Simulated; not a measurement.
Predict the output of the script below (the Python package of the program (0.2.0)).

Script `ip.py`:
```python
"""Vertical ionisation energy of C2H2FSSb."""

import dft as az

BASIS_SET = "def2-TZVP"
FUNCTIONAL = "pbe"


def energy(molecule, charge=0, unpaired=0):
    calc = molecule.calculation().basis(gaussian=BASIS_SET).functional(FUNCTIONAL)
    if charge:
        calc = calc.charge(charge)
    if unpaired:
        calc = calc.spin("collinear", total=unpaired)
    report = calc.run().report
    if report["published_state_doubts"]:
        print("  doubts:", report["published_state_doubts"])
    return report["free_energy_ev"]

GEOMETRY = """
F    -1.00050   -2.42400    0.61960
Sb   -1.56040   -0.45080    0.58500
C     0.48400    0.14860    0.51310
C     0.51260    0.93650   -0.60600
S    -0.69500   -0.17240   -1.54130
H     1.22270    0.16510    1.34870
H     1.09770    1.72900   -0.96480
"""

mol = az.Crystal.molecule()
for line in GEOMETRY.strip().splitlines():
    symbol, *xyz = line.split()
    mol = mol.atom(symbol, [float(v) for v in xyz])

# delta-SCF style differences, no relaxation
parent = energy(mol, 0, 0)
cation = energy(mol, 1, 1)
print(f"E(N)   = {parent:.5f} eV")
print(f"E(N-1) = {cation:.5f} eV  (1 unpaired)")
print(f"vertical ionisation energy {cation - parent:.3f} eV")
```

```console
$ python ip.py
E(N)   = -22187.73122 eV
E(N-1) = -22179.89864 eV  (1 unpaired)
vertical ionisation energy 7.833 eV
```

At this unrelaxed geometry removing an electron costs 7.83 eV.

What to keep in mind:
- Total energies depend on the basis set; only differences at equal settings carry meaning.
- The geometry is a force-field or estimated start, not a minimum of this method, and the basis set is short of its limit. All parts are taken at fixed geometry, without zero-point energy. At an unrelaxed start these energies can be a whole eV from those at the minimum, and a small affinity can change sign.
- def2 sets replace the cores of elements past krypton by effective core potentials.
- Hardware and time: 21 s on 1 thread of AMD EPYC 7R43 64-Core Processor (Zen 3), on a shared host, peak memory 0.35 GiB.
